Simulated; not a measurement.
# YVO4: the cost of one run

The runs shown are made with an electronic-structure code. PAW datasets, plane waves. (Simulation; spin polarisation is off.)

**1. The structure to begin with**

The cell was relaxed beforehand with r2SCAN.

Space group I4_1/amd (No. 141), tetragonal; a = 7.128 Å, c = 6.284 Å in the conventional setting, 13.31 Å³ an atom. Near Y stand 8 O at 2.30–2.43 Å; near V stand 4 O at 1.71 Å; near O stand 1 V at 1.71 Å and 2 Y at 2.30–2.43 Å.

The structure in full:

```xyz
12
Lattice="-3.5642 3.5642 3.1421 3.5642 -3.5642 3.1421 3.5642 3.5642 -3.1421" Properties=species:S:1:pos:R:3 pbc="T T T"
Y     0.0000    0.0000    0.0000
Y     0.0000    3.5642    1.5710
V     0.0000    0.0000    3.1421
V     3.5642    0.0000    1.5710
O     0.0000    1.3119    2.0509
O     2.2523    0.0000    0.4799
O     3.5642    2.2523   -1.0911
O     4.8762    0.0000    0.4799
O     3.5642   -1.3119    2.6622
O     2.2523    3.5642    1.0911
O     3.5642    1.3119    2.6622
O     1.3119    0.0000    4.2332
```

**2. PBE bands along the symmetry lines**

File input.yaml:

```yaml
crystal:
  lattice:
    - [-3.5642451137, 3.5642451137, 3.1420675377]
    - [3.5642451137, -3.5642451137, 3.1420675377]
    - [3.5642451137, 3.5642451137, -3.1420675377]
  atoms:
    - { symbol: "Y", position: [0.0, 0.0, 0.0] }
    - { symbol: "Y", position: [0.75, 0.25, 0.5] }
    - { symbol: V, position: [0.5, 0.5, 0.0] }
    - { symbol: V, position: [0.25, 0.75, 0.5] }
    - { symbol: O, position: [0.5104062133, 0.326364456, 0.1840417573] }
    - { symbol: O, position: [0.076364456, 0.3923226987, 0.3159582427] }
    - { symbol: O, position: [0.1423226987, 0.326364456, 0.8159582427] }
    - { symbol: O, position: [0.076364456, 0.7604062133, 0.6840417573] }
    - { symbol: O, position: [0.2395937867, 0.923635544, 0.3159582427] }
    - { symbol: O, position: [0.673635544, 0.4895937867, 0.8159582427] }
    - { symbol: O, position: [0.6076773013, 0.923635544, 0.6840417573] }
    - { symbol: O, position: [0.673635544, 0.8576773013, 0.1840417573] }
kpoints:
  mp_grid: { grid: [6, 6, 6] }
  band_path:
    path:
      - [[0.0, 0.0, 0.0], [1.606485997514e-17, -1.606485997514e-17, 0.5], [-0.5, 0.5, 0.5], [0.0, 0.0, 0.0], [0.4442834981548, 0.4442834981548, -0.4442834981548]]
      - [[-0.4442834981548, 0.5557165018452, 0.4442834981548], [-0.5, 0.5, 0.5]]
      - [[1.606485997514e-17, -1.606485997514e-17, 0.5], [0.25, 0.25, 0.25], [5.2992444504e-17, 0.5, -5.2992444504e-17], [0.0, 0.0, 0.0]]
    npoints: 10
hamiltonian:
  xc: pbe
scf:
  occupations: { method: fermi_dirac, width: 0.02 }
  n_extra_bands: 7
output:
  forces: true
  stress: true
  eigenvalues: true
```

On the command line:

```console
$ dft run input.yaml --threads 8 --pin off --max-ram 20275MiB --backend cpu --events-out ev --progress --plain --runs-dir out
```

**Question.** How long does this run take on 8 threads of Arm Neoverse V1, shared host, and how much memory does it need?

About 6 s, with a peak of 0.86 GiB.
